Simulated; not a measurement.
# RbAl4H5: one candidate of a structure search, part 2 of 2

Where does this trial cell of RbAl4H5 go when cell and atoms are let free?

DFT PBE, scalar-relativistic, plane waves, PAW.

## Step 4: Final relaxation

The end of the coarse run is made exact in the group found at a tolerance of 0.06 Å and reduced to its primitive cell.

input.yaml reads:

```yaml
crystal:
  lattice:
    - [-4.125154118, 4.125154118, 2.5650635993]
    - [4.125154118, -4.125154118, 2.5650635993]
    - [4.125154118, 4.125154118, -2.5650635993]
  atoms:
    - { symbol: Rb, position: [0.0, 0.0, 0.0] }
    - { symbol: Al, position: [0.5, 0.5, 0.5] }
    - { symbol: Al, position: [0.0, 0.0, 0.5] }
    - { symbol: Al, position: [0.5, 0.0, 0.0] }
    - { symbol: Al, position: [0.0, 0.5, 0.0] }
    - { symbol: H, position: [0.5, 0.7079317637, 0.2079317637] }
    - { symbol: H, position: [0.5, 0.2920682363, 0.7920682363] }
    - { symbol: H, position: [0.7079317637, 0.5, 0.2079317637] }
    - { symbol: H, position: [0.2920682363, 0.5, 0.7920682363] }
    - { symbol: H, position: [0.5, 0.5, 0.0] }
basis:
  ecutwfc: 420
kpoints:
  mp_grid: { grid: [10, 10, 10] }
hamiltonian:
  xc: pbe
scf:
  occupations: { method: gaussian, width: 0.1 }
output:
  forces: true
  stress: true
  eigenvalues: true
  write_density: true
  write_potential: true
  elf: true
  volumetric_format: npy
relax:
  adjacent_minimum: "off"
  f_tol: 0.01
  max_steps: 80
  cell: { stress_tol: 0.05 }
```

Command:

```bash
> dft run input.yaml --threads 1 --pin off --max-ram 2048MiB --backend cpu --events-out ev --progress --plain --runs-dir out
```

Standard output:

```text
Warning: RAYON_NUM_THREADS=1 ignored (pool sized by the plan → 1); use --threads N
[... 10 set-up lines as earlier in the session ...]
Crystal: 10 atoms, lattice volume = 174.598 Å³
Basis set: ecut = 420 eV, 3429 PW (Γ), exchange–correlation on 90×90×90 points (8 copies of the dense FFT grid, shifted against one another)
Bands: 23, of which v1, the nominal top of the filled ones, is band 13 counted from 1 (12 counted from 0)
[... 1 set-up line as earlier in the session ...]
Space group: I4/mmm (ITA 139), of the structure as read, at distance tolerance 5.6e-5 Å
k-points: 102 of 1000
[... 10 set-up lines as earlier in the session ...]
SCF iter   1: F=—  HF=-5488.486151 eV  |F-HF|=—  |Δ(HF+E_count)|=         —  Δρ=5.52e-3  dr2=1.07e-1  ethr=1.77e-3  ⟨swp⟩=9.5  Hψ=15347  notcnv=0  defer=9
preconditioner: auto → LDOS  [metal: Δε(μ)=0.008 eV  Ē_g=8.338 eV  σ=0.100 eV  W_gap=0.04  n_scr=16 (ndim 8)  ℏωp=13.8 eV  f_vac=0.018  D(μ)=4.31/eV (n_scr^D=32)  β→1.0]
SCF iter   2: F=—  HF=-5488.464254 eV  |F-HF|=—  |Δ(HF+E_count)|=   2.19e-2  Δρ=2.72e-3  dr2=1.86e-2  ethr=4.11e-4  ⟨swp⟩=1.7  Hψ=3496  notcnv=0  defer=98
SCF iter   3: F=—  HF=-5488.462888 eV  |F-HF|=—  |Δ(HF+E_count)|=   1.37e-3  Δρ=1.19e-3  dr2=3.57e-3  ethr=7.14e-5  ⟨swp⟩=1.2  Hψ=2085  notcnv=0  defer=98
SCF iter   4: F=—  HF=-5488.462455 eV  |F-HF|=—  |Δ(HF+E_count)|=   4.32e-4  Δρ=2.93e-4  dr2=1.65e-4  ethr=1.37e-5  ⟨swp⟩=2.3  Hψ=2704  notcnv=0  defer=98
SCF iter   5: F=—  HF=-5488.462472 eV  |F-HF|=—  |Δ(HF+E_count)|=   1.64e-5  Δρ=8.90e-5  dr2=1.30e-5  ethr=6.35e-7  ⟨swp⟩=2.1  Hψ=3347  notcnv=0  defer=98
SCF iter   6: F=—  HF=-5488.462443 eV  |F-HF|=—  |Δ(HF+E_count)|=   2.82e-5  Δρ=1.45e-5  dr2=4.65e-7  ethr=5.00e-8  ⟨swp⟩=2.0  Hψ=3276  notcnv=0  defer=98
SCF iter   7: F=-5488.462444 eV  HF=-5488.462444 eV  |F-HF|=3.02e-8  |Δ(HF+E_count)|=   1.79e-7  Δρ=2.34e-6  dr2=2.08e-8  ethr=3.85e-10  ⟨swp⟩=15.1  Hψ=18865  notcnv=0
SCF 1 converged in 7 iterations: F = -5488.462444 eV  dr2 = 2.08e-8
relax step   1: F+E_penalty+E_count = -5488.46244369 eV  Δ(F+E_penalty+E_count) = +0.000e0 eV  max|allowed force component| = 2.016e-3 eV/Å  Δτ_max = 0.0000 Å  P = +0.161 GPa  Ω = 174.598 Å³  (7 SCF iters, dr2 threshold 1.00e-7 eV, accepted)
Crystal: 10 atoms, lattice volume = 172.463 Å³
Basis set: ecut = 420 eV, 3349 PW (Γ), exchange–correlation on 90×90×90 points (8 copies of the dense FFT grid, shifted against one another)
[... 2 set-up lines as earlier in the session ...]
iter 1 solved again at ethr=4.59e-5 eV; its pass at ethr=3.10e-3 eV (dr2=1.19e-2 eV) is discarded
SCF iter   1: F=—  HF=-5488.477059 eV  |F-HF|=—  |Δ(HF+E_count)|=         —  Δρ=1.83e-3  dr2=1.19e-2  ethr=4.59e-5  ⟨swp⟩=1.2  Hψ=14545  notcnv=0
preconditioner: auto → LDOS  [metal: Δε(μ)=0.016 eV  Ē_g=8.373 eV  σ=0.100 eV  W_gap=0.09  n_scr=16 (ndim 8)  ℏωp=13.9 eV  f_vac=0.011  D(μ)=4.31/eV (n_scr^D=32)  β→1.0]
SCF iter   2: F=—  HF=-5488.475227 eV  |F-HF|=—  |Δ(HF+E_count)|=   1.83e-3  Δρ=8.68e-4  dr2=2.11e-3  ethr=4.56e-5  ⟨swp⟩=1.0  Hψ=2348  notcnv=0
SCF iter   3: F=—  HF=-5488.474949 eV  |F-HF|=—  |Δ(HF+E_count)|=   2.78e-4  Δρ=3.50e-4  dr2=2.93e-4  ethr=8.11e-6  ⟨swp⟩=1.0  Hψ=2350  notcnv=0
SCF iter   4: F=—  HF=-5488.474873 eV  |F-HF|=—  |Δ(HF+E_count)|=   7.56e-5  Δρ=7.43e-5  dr2=9.52e-6  ethr=1.13e-6  ⟨swp⟩=1.5  Hψ=2485  notcnv=0
SCF iter   5: F=-5488.474873 eV  HF=-5488.474873 eV  |F-HF|=1.94e-8  |Δ(HF+E_count)|=   5.81e-7  Δρ=1.61e-5  dr2=3.72e-7  ethr=3.85e-9  ⟨swp⟩=12.9  Hψ=19595  notcnv=0
SCF 2 converged in 5 iterations: F = -5488.474873 eV  dr2 = 3.72e-7
  Residual-converged pass: ⟨swp⟩=1.0  Hψ=2768  notcnv=0  max |occ|·‖R‖ = 7.0e-9 eV (tolerance 1.0e-8 eV)  dr2=3.72e-7  dr2_onsite=2.31e-8  max |Δocc| = 3.3e-10
relax step   2: F+E_penalty+E_count = -5488.47487280 eV  Δ(F+E_penalty+E_count) = -1.243e-2 eV  max|allowed force component| = 2.052e-2 eV/Å  Δτ_max = 0.0152 Å  P = +0.168 GPa  Ω = 172.463 Å³  energy of the carried Pulay correction = +7.879e-4 eV  (5 SCF iters, dr2 threshold 1.00e-6 eV, accepted)
Crystal: 10 atoms, lattice volume = 173.655 Å³
Basis set: ecut = 420 eV, 3381 PW (Γ), exchange–correlation on 90×90×90 points (8 copies of the dense FFT grid, shifted against one another)
iter 1 solved again at ethr=1.69e-6 eV; its pass at ethr=3.10e-3 eV (dr2=4.38e-4 eV) is discarded
SCF iter   1: F=—  HF=-5488.476086 eV  |F-HF|=—  |Δ(HF+E_count)|=         —  Δρ=4.71e-4  dr2=4.51e-4  ethr=1.69e-6  ⟨swp⟩=2.0  Hψ=13510  notcnv=0
preconditioner: auto → LDOS  [metal: Δε(μ)=0.008 eV  Ē_g=8.355 eV  σ=0.100 eV  W_gap=0.05  n_scr=16 (ndim 8)  ℏωp=13.8 eV  f_vac=0.016  D(μ)=4.41/eV (n_scr^D=32)  β→1.0]
SCF iter   2: F=—  HF=-5488.476029 eV  |F-HF|=—  |Δ(HF+E_count)|=   5.69e-5  Δρ=2.31e-4  dr2=1.43e-4  ethr=1.69e-6  ⟨swp⟩=1.0  Hψ=2346  notcnv=0
SCF iter   3: F=—  HF=-5488.475988 eV  |F-HF|=—  |Δ(HF+E_count)|=   4.17e-5  Δρ=1.17e-4  dr2=3.42e-5  ethr=5.49e-7  ⟨swp⟩=1.0  Hψ=2346  notcnv=0
SCF iter   4: F=—  HF=-5488.475983 eV  |F-HF|=—  |Δ(HF+E_count)|=   4.73e-6  Δρ=3.00e-5  dr2=2.00e-6  ethr=1.31e-7  ⟨swp⟩=1.3  Hψ=2415  notcnv=0
SCF iter   5: F=-5488.475983 eV  HF=-5488.475983 eV  |F-HF|=2.78e-8  |Δ(HF+E_count)|=   3.09e-7  Δρ=8.12e-6  dr2=1.43e-7  ethr=9.38e-10  ⟨swp⟩=8.3  Hψ=15506  notcnv=0
SCF 3 converged in 5 iterations: F = -5488.475983 eV  dr2 = 1.43e-7
relax step   3: F+E_penalty+E_count = -5488.47598276 eV  Δ(F+E_penalty+E_count) = -1.110e-3 eV  max|allowed force component| = 1.558e-2 eV/Å  Δτ_max = 0.0133 Å  P = -0.012 GPa  Ω = 173.655 Å³  energy of the carried Pulay correction = +3.073e-4 eV  (5 SCF iters, dr2 threshold 2.44e-7 eV, accepted)
Crystal: 10 atoms, lattice volume = 173.731 Å³
iter 1 solved again at ethr=5.87e-6 eV; its pass at ethr=3.10e-3 eV (dr2=1.53e-3 eV) is discarded
SCF iter   1: F=—  HF=-5488.477149 eV  |F-HF|=—  |Δ(HF+E_count)|=         —  Δρ=8.21e-4  dr2=1.52e-3  ethr=5.87e-6  ⟨swp⟩=1.8  Hψ=13319  notcnv=0
preconditioner: auto → LDOS  [metal: Δε(μ)=0.010 eV  Ē_g=8.359 eV  σ=0.100 eV  W_gap=0.06  n_scr=16 (ndim 8)  ℏωp=13.8 eV  f_vac=0.015  D(μ)=4.41/eV (n_scr^D=32)  β→1.0]
SCF iter   2: F=—  HF=-5488.477007 eV  |F-HF|=—  |Δ(HF+E_count)|=   1.42e-4  Δρ=4.04e-4  dr2=4.39e-4  ethr=5.86e-6  ⟨swp⟩=1.0  Hψ=2346  notcnv=0
SCF iter   3: F=—  HF=-5488.476952 eV  |F-HF|=—  |Δ(HF+E_count)|=   5.47e-5  Δρ=1.42e-4  dr2=4.69e-5  ethr=1.69e-6  ⟨swp⟩=1.1  Hψ=2359  notcnv=0
SCF iter   4: F=—  HF=-5488.476946 eV  |F-HF|=—  |Δ(HF+E_count)|=   6.17e-6  Δρ=2.74e-5  dr2=1.47e-6  ethr=1.80e-7  ⟨swp⟩=1.3  Hψ=2382  notcnv=0
SCF iter   5: F=—  HF=-5488.476913 eV  |F-HF|=—  |Δ(HF+E_count)|=   3.35e-5  Δρ=8.37e-6  dr2=1.23e-7  ethr=5.64e-9  ⟨swp⟩=2.4  Hψ=3610  notcnv=0
SCF iter   6: F=-5488.476913 eV  HF=-5488.476913 eV  |F-HF|=4.48e-9  |Δ(HF+E_count)|=   1.40e-8  Δρ=1.58e-6  dr2=8.99e-9  ethr=5.83e-11  ⟨swp⟩=9.4  Hψ=13373  notcnv=0
SCF 4 converged in 6 iterations: F = -5488.476913 eV  dr2 = 8.99e-9
relax step   4: F+E_penalty+E_count = -5488.47691265 eV  Δ(F+E_penalty+E_count) = -9.299e-4 eV  max|allowed force component| = 2.794e-3 eV/Å  Δτ_max = 0.0248 Å  P = -0.021 GPa  Ω = 173.731 Å³  energy of the carried Pulay correction = +2.701e-4 eV  (6 SCF iters, dr2 threshold 1.52e-8 eV, accepted)
Initial wavefunctions: pseudopotential atomic-orbital guess (no wavefunctions were taken with the density)
iter 1 solved again at ethr=2.72e-7 eV; its pass at ethr=3.10e-3 eV (dr2=7.07e-5 eV) is discarded
SCF iter   1: F=—  HF=-5488.476625 eV  |F-HF|=—  |Δ(HF+E_count)|=         —  Δρ=6.17e-5  dr2=2.29e-7  ethr=2.72e-7  ⟨swp⟩=3.4  Hψ=21398  notcnv=0
preconditioner: auto → LDOS  [metal: Δε(μ)=0.010 eV  Ē_g=8.360 eV  σ=0.100 eV  W_gap=0.05  n_scr=16 (ndim 8)  ℏωp=13.8 eV  f_vac=0.015  D(μ)=4.42/eV (n_scr^D=32)  β→1.0]
SCF iter   2: F=—  HF=-5488.476751 eV  |F-HF|=—  |Δ(HF+E_count)|=   1.26e-4  Δρ=2.51e-6  dr2=6.40e-9  ethr=8.82e-10  ⟨swp⟩=2.8  Hψ=4418  notcnv=0
SCF iter   3: F=—  HF=-5488.476751 eV  |F-HF|=—  |Δ(HF+E_count)|=   5.05e-9  Δρ=7.54e-7  dr2=1.08e-9  ethr=2.46e-11  ⟨swp⟩=2.1  Hψ=3685  notcnv=0
SCF iter   4: F=—  HF=-5488.476751 eV  |F-HF|=—  |Δ(HF+E_count)|=  6.67e-10  Δρ=3.53e-7  dr2=2.57e-10  ethr=4.15e-12  ⟨swp⟩=2.1  Hψ=2794  notcnv=0
SCF iter   5: F=-5488.476751 eV  HF=-5488.476751 eV  |F-HF|=2.91e-11  |Δ(HF+E_count)|=  4.96e-10  Δρ=2.02e-7  dr2=7.60e-11  ethr=1.00e-12  ⟨swp⟩=8.5  Hψ=12419  notcnv=0
SCF 5 converged in 5 iterations: F = -5488.476751 eV  dr2 = 7.60e-11
relax step   5: F+E_penalty+E_count = -5488.47675141 eV  Δ(F+E_penalty+E_count) = +1.612e-4 eV  max|allowed force component| = 2.707e-3 eV/Å  Δτ_max = 0.0000 Å  P = -0.023 GPa  Ω = 173.731 Å³  stress off target by 2.72e-2 GPa  SCF on the basis re-selected at this cell (its energy is not comparable with the rows above)  (5 SCF iters)
basis re-selected at this cell: Δ(F+E_penalty+E_count) = +1.612e-4 eV, ΔP = -0.001 GPa vs the last step (what re-selecting the basis moved, of the pressure what is left beyond the Pulay correction that the steps carried, after the strain that the cell walked since its last selection, with what the two solves' SCF thresholds leave and, on support functions, any second-order correction that the steps lacked; it is no measure of the basis error at this ecutwfc). This SCF's stress stands 2.72e-2 GPa from its target on what of the cell is left free (relax.cell.stress_tol is 5.00e-2 GPa) and its largest allowed force component is 2.71e-3 eV/Å (relax.f_tol is 1.00e-2 eV/Å): within both
SCF converged after 5 iterations
Free energy (F): -5488.476751 eV
Harris-Foulkes:  -5488.476751 eV  (|F-HF|=2.91e-11)
Internal energy: -5488.454655 eV  (E = F + TS)
E sigma→0 (E₀):  -5488.465703 eV
Entropy (-TS):   -0.022097 eV (-2.210 meV/atom)
Fermi energy:    3.791828 eV
--- Per-component energies (eV) ---
  E_band       = -99.945745
  E_kinetic    = 332.136749
  E_local      = -806.495073  (includes V_loc(G=0)·N_el)
  E_nonlocal   = 225.033196
  E_hartree    = 250.613851
  E_xc         = -324.858747
  E_vxc        = -298.119071  (∫ρ·V_xc dr)
  E_paw        = -4488.873117  (= ΣΔE_a)
  E_vpaw       = -53.724638  (= ΣTr[D̂ρ^β])
  E_aug_tail   = -0.004700  (compensation charges beyond the density's cutoff)
  E_ewald      = -676.006813
  E_smearing   = -0.022097  (= −TS)
  E_closure    = -0.000000  (closes the sum)
  Σ components = -5488.476751   (vs F -5488.476751, Δ=0.00e0)
--- Forces (eV/Å), atoms counted from 1 ---
  atom   1  Rb    -0.00000000     0.00000000     0.00000000
  atom   2  Al    -0.00000000    -0.00000000    -0.00000000
  atom   3  Al    -0.00000000    -0.00000000    -0.00000000
  atom   4  Al     0.00000000    -0.00000000    -0.00000000
  atom   5  Al     0.00000000    -0.00000000     0.00000000
  atom   6  H     -0.00270723     0.00000000     0.00000000
  atom   7  H      0.00270723    -0.00000000    -0.00000000
  atom   8  H      0.00000000    -0.00270723    -0.00000000
  atom   9  H     -0.00000000     0.00270723     0.00000000
  atom  10  H      0.00000000     0.00000000     0.00000000
  max |Σ_I F_I| component: 4.47e-19 eV/Å
--- Stress (GPa, compression-positive) ---
       -0.027177      -0.000000       0.000000
       -0.000000      -0.027177       0.000000
        0.000000       0.000000      -0.013242
  P = ⅓ Tr σ = -0.0225 GPa (-0.225 kbar)
--- Band table (eV; the first three rows and the last of 102) ---
  k-point 0: bands = ["-23.6357", "-8.0867", "-8.0867", "-7.9095", "-5.0846", "-2.2949", "-1.0336", "-1.0336", "-0.6798", "1.6498", "2.4285", "2.4285", "2.4496", "2.4496", "4.7672", "4.7672", "5.5625", "5.7526", "5.8791", "6.2881", "7.1328", "8.5596", "8.5596"]
  k-point 1: bands = ["-23.6356", "-8.0969", "-8.0864", "-7.9102", "-5.0425", "-2.4007", "-1.1891", "-1.0173", "-0.3429", "1.5095", "2.3717", "2.4100", "2.4606", "2.5424", "4.5751", "4.7975", "5.6359", "5.8406", "5.8532", "6.4483", "7.2475", "8.1277", "8.4440"]
  k-point 2: bands = ["-23.6355", "-8.1228", "-8.0855", "-7.9121", "-4.9256", "-2.6571", "-1.2970", "-0.9713", "0.2380", "1.2292", "2.1919", "2.3635", "2.5492", "2.6883", "4.1758", "4.9166", "5.6608", "5.7765", "6.0930", "6.8868", "7.1624", "7.9728", "8.1334"]
  k-point 101: bands = ["-23.6347", "-8.1800", "-8.1800", "-7.9245", "-3.6936", "-3.1410", "-3.1410", "-0.3983", "1.3641", "2.0737", "2.1372", "2.3662", "2.3662", "3.3568", "3.9542", "4.1100", "5.1274", "5.1274", "5.5769", "5.9040", "8.5775", "8.5775", "8.7819"]
--- Relaxed structure (4 steps of the walk, 4 accepted, 1 SCFs on fresh bases) ---
  F+E_penalty+E_count = -5488.47675141 eV   max|allowed force component| = 2.707e-3 eV/Å   (the final SCF, on the basis selected at the relaxed cell)
  cell:  # Å, volume = 173.7306 Å³
    - [-4.086515158981708, 4.086515158981708, 2.6008181193123976]
    - [4.086515158981708, -4.086515158981708, 2.6008181193123976]
    - [4.086515158981708, 4.086515158981708, -2.6008181193123976]
  atoms:
    - { symbol: Rb, position: [-2.1026165645634444e-20, -2.1026165645634826e-20, -4.2052331291269195e-20] }
    - { symbol: Al, position: [0.5, 0.5, 0.49999999999999994] }
    - { symbol: Al, position: [-2.7755575615628914e-17, -2.7755575615628914e-17, 0.49999999999999994] }
    - { symbol: Al, position: [0.5, 2.7755575615628914e-17, 0.0] }
    - { symbol: Al, position: [2.7755575615628914e-17, 0.5, 0.0] }
    - { symbol: H, position: [0.5, 0.7051594603617427, 0.20515946036174276] }
    - { symbol: H, position: [0.49999999999999994, 0.2948405396382573, 0.7948405396382572] }
    - { symbol: H, position: [0.7051594603617427, 0.5, 0.20515946036174276] }
    - { symbol: H, position: [0.2948405396382573, 0.49999999999999994, 0.7948405396382572] }
    - { symbol: H, position: [0.5, 0.5, -4.205233129126963e-20] }
```

Run time: 2.1 min. Hardware: 1 thread of Arm Neoverse V1, shared host; peak memory 0.66 GiB.

The steps of the relaxation:

| step | energy from step 1 (eV/cell) | largest force component (eV/Å) | pressure (GPa) | volume (Å³) |
| --- | --- | --- | --- | --- |
| 1 | 0.0000 | 0.0020 | 0.16 | 174.60 |
| 2 | -0.0124 | 0.0205 | 0.17 | 172.46 |
| 3 | -0.0135 | 0.0156 | -0.01 | 173.65 |
| 4 | -0.0145 | 0.0028 | -0.02 | 173.73 |
| 5 | -0.0143 | 0.0027 | -0.02 | 173.73 |

Step 1 is the start. Step 5 repeats the geometry before it on a plane-wave basis chosen anew for that cell, so its energy need not be comparable with the rows above.

Lengths and angles in the start's conventional setting:

|  | before | after | change |
| --- | --- | --- | --- |
| a (Å) | 8.250 | 8.173 | -0.9 % |
| b (Å) | 8.250 | 8.173 | -0.9 % |
| c (Å) | 5.130 | 5.202 | +1.4 % |
| volume (Å³/atom) | 17.46 | 17.37 | -0.5 % |
| shortest distance (Å) | 1.716 | 1.677 | -2.3 % |
| space group (0.01 Å) | I4/mmm | I4/mmm | same |

Forces and stress were held to the start's 16 operations: a distortion of lower symmetry was not tested.

Axes a, b and c in the maps are those of this run's conventional cell (a, b, c = 8.173, 8.173, 5.202 Å).

Density in a lattice plane of the grid's cell (edges 8.17 and 8.17 Å, at 0.000 of the third edge), which holds Rb and H.

Values in e/Å³, 12 rows by 12 columns:
```
1.68 0.75 0.11 0.07 0.04 0.02 0.01 0.02 0.04 0.07 0.11 0.74
0.13 0.11 0.17 0.21 0.12 0.07 0.07 0.07 0.12 0.21 0.17 0.11
0.03 0.07 0.21 0.30 0.18 0.21 0.64 0.21 0.18 0.30 0.21 0.07
0.02 0.04 0.12 0.18 0.13 0.21 0.74 0.21 0.13 0.18 0.12 0.04
0.01 0.02 0.07 0.21 0.21 0.15 0.28 0.15 0.21 0.21 0.07 0.02
0.01 0.01 0.07 0.64 0.74 0.28 1.40 0.28 0.74 0.64 0.07 0.01
0.01 0.02 0.07 0.21 0.21 0.15 0.28 0.15 0.21 0.21 0.07 0.02
0.02 0.04 0.12 0.18 0.13 0.21 0.74 0.21 0.13 0.18 0.12 0.04
0.03 0.07 0.21 0.30 0.18 0.21 0.64 0.21 0.18 0.30 0.21 0.07
0.13 0.11 0.17 0.21 0.12 0.07 0.07 0.07 0.12 0.21 0.17 0.11
1.68 0.74 0.11 0.07 0.04 0.02 0.01 0.02 0.04 0.07 0.11 0.75
0.88 1.68 0.13 0.03 0.02 0.01 0.01 0.01 0.02 0.03 0.13 1.68
```
Columns run along the first of these edges and rows up along the second, over one cell in 12 and 12 even steps from the bottom left corner. Atoms in the plane (fractional): Rb at (0.00, 0.00), H at (0.71, 0.50), H at (0.29, 0.50), H at (0.50, 0.71), H at (0.50, 0.29), H at (0.50, 0.50).

ELF in the same plane.

Values, 12 rows by 12 columns:
```
0.84 0.77 0.10 0.38 0.27 0.06 0.04 0.06 0.27 0.38 0.10 0.77
0.20 0.10 0.67 0.88 0.60 0.28 0.60 0.28 0.60 0.88 0.67 0.10
0.05 0.38 0.88 0.90 0.56 0.69 1.00 0.69 0.56 0.90 0.88 0.38
0.06 0.27 0.60 0.56 0.23 0.62 0.99 0.62 0.23 0.56 0.60 0.27
0.02 0.06 0.28 0.69 0.62 0.30 0.65 0.30 0.62 0.69 0.28 0.06
0.01 0.04 0.60 1.00 0.99 0.65 1.00 0.65 0.99 1.00 0.60 0.04
0.02 0.06 0.28 0.69 0.62 0.30 0.65 0.30 0.62 0.69 0.28 0.06
0.06 0.27 0.60 0.56 0.23 0.62 0.99 0.62 0.23 0.56 0.60 0.27
0.05 0.38 0.88 0.90 0.56 0.69 1.00 0.69 0.56 0.90 0.88 0.38
0.20 0.10 0.67 0.88 0.60 0.28 0.60 0.28 0.60 0.88 0.67 0.10
0.84 0.77 0.10 0.38 0.27 0.06 0.04 0.06 0.27 0.38 0.10 0.77
0.00 0.84 0.20 0.05 0.06 0.02 0.01 0.02 0.06 0.05 0.20 0.84
```
Columns run along the first of these edges and rows up along the second, over one cell in 12 and 12 even steps from the bottom left corner. Atoms in the plane (fractional): Rb at (0.00, 0.00), H at (0.71, 0.50), H at (0.29, 0.50), H at (0.50, 0.71), H at (0.50, 0.29), H at (0.50, 0.50).

Both are smooth fields of the valence electrons: close to the nuclei they are not physical.

Outside the cores ELF peaks at 1.00 at H; 0.95 on the Al–Al line, 1.0 Å from Al.

## Step 5: Changing settings: lower_state_search off, dr2_threshold 1.0e-11

input.yaml reads:

```yaml
crystal:
  lattice:
    - [-4.086515159, 4.086515159, 2.6008181193]
    - [4.086515159, -4.086515159, 2.6008181193]
    - [4.086515159, 4.086515159, -2.6008181193]
  atoms:
    - { symbol: Rb, position: [0.0, 0.0, 0.0] }
    - { symbol: Al, position: [0.5, 0.5, 0.5] }
    - { symbol: Al, position: [0.0, 0.0, 0.5] }
    - { symbol: Al, position: [0.5, 0.0, 0.0] }
    - { symbol: Al, position: [0.0, 0.5, 0.0] }
    - { symbol: H, position: [0.5, 0.7051594604, 0.2051594604] }
    - { symbol: H, position: [0.5, 0.2948405396, 0.7948405396] }
    - { symbol: H, position: [0.7051594604, 0.5, 0.2051594604] }
    - { symbol: H, position: [0.2948405396, 0.5, 0.7948405396] }
    - { symbol: H, position: [0.5, 0.5, 0.0] }
basis:
  ecutwfc: 420
kpoints:
  mp_grid: { grid: [10, 10, 10] }
hamiltonian:
  xc: pbe
scf:
  occupations: { method: gaussian, width: 0.1 }
  lower_state_search: "off"
  convergence: { dr2_threshold: 1.0e-11 }
output:
  forces: true
  eigenvalues: true
  stress: true
```

Command:

```bash
> dft run input.yaml --threads 1 --pin off --max-ram 2048MiB --backend cpu --events-out ev --progress --plain --runs-dir out
```

Standard output (excerpt; [...] marks lines left out):

```text
Warning: RAYON_NUM_THREADS=1 ignored (pool sized by the plan → 1); use --threads N
[...]
[... 5 set-up lines as earlier in the session ...]
[...]
Crystal: 10 atoms, lattice volume = 173.731 Å³
Basis set: ecut = 420 eV, 3381 PW (Γ), exchange–correlation on 90×90×90 points (8 copies of the dense FFT grid, shifted against one another)
Bands: 23, of which v1, the nominal top of the filled ones, is band 13 counted from 1 (12 counted from 0)
[... 2 set-up lines as earlier in the session ...]
k-points: 102 of 1000
[...]
SCF converged after 10 iterations
Free energy (F): -5488.476751 eV
[...]
E sigma→0 (E₀):  -5488.465703 eV
Entropy (-TS):   -0.022097 eV (-2.210 meV/atom)
Fermi energy:    3.791828 eV
[...]
--- Forces (eV/Å), atoms counted from 1 ---
  atom   1  Rb     0.00000000     0.00000000     0.00000000
  atom   2  Al     0.00000000     0.00000000     0.00000000
  atom   3  Al     0.00000000     0.00000000     0.00000000
  atom   4  Al     0.00000000     0.00000000    -0.00000000
  atom   5  Al     0.00000000     0.00000000    -0.00000000
  atom   6  H     -0.00270669     0.00000000     0.00000000
  atom   7  H      0.00270669    -0.00000000    -0.00000000
  atom   8  H      0.00000000    -0.00270669     0.00000000
[...]
--- Stress (GPa, compression-positive) ---
       -0.027167      -0.000000       0.000000
       -0.000000      -0.027167       0.000000
        0.000000       0.000000      -0.013255
  P = ⅓ Tr σ = -0.0225 GPa (-0.225 kbar)
--- Band table (eV; the first three rows and the last of 102) ---
[... band rows left out ...]
[...]
```

Run time: 26 s. Hardware: 1 thread of Arm Neoverse V1, shared host; peak memory 0.6 GiB.

| run | ending | energy change | pressure (GPa) | gap (eV) | force (eV/Å) | cycles | time |
| --- | --- | --- | --- | --- | --- | --- | --- |
| step 4 | converged | 0 | 0.0 | 0.00 | 0.00 | - | 2.1 min |
| variant | converged | 0.0 meV/atom | 0.0 | 0.00 | 0.00 | 10 | 26 s |

The changed input (search for lower states and convergence setting) leaves the energy the same to the digits printed.

## Step 6: Results

The summary covers parts 1 to 2. Changes of volume or cell count from the first structure of part 1.

| quantity | value |
| --- | --- |
| symmetry at the end (tolerance 0.05 Å) | space group I4/mmm (No. 139) |
| conventional cell | a = 8.173 Å, b = 8.173 Å, c = 5.202 Å, α = 90.00°, β = 90.00°, γ = 90.00° |
| volume | 17.37 Å³/atom |
| energy over the elements (uncorrected; H, N, O, F and Cl as molecules) | +0.83 eV/atom |
| gap on the mesh | none (metal) |

What this shows: The space group I4/mmm (No. 139) is kept, and the volume per atom grows by 25.3 % from the first guess. With a positive formation energy it can't be a ground state. No finished test with a distortion of lower symmetry is shown, so the end may be a saddle point.
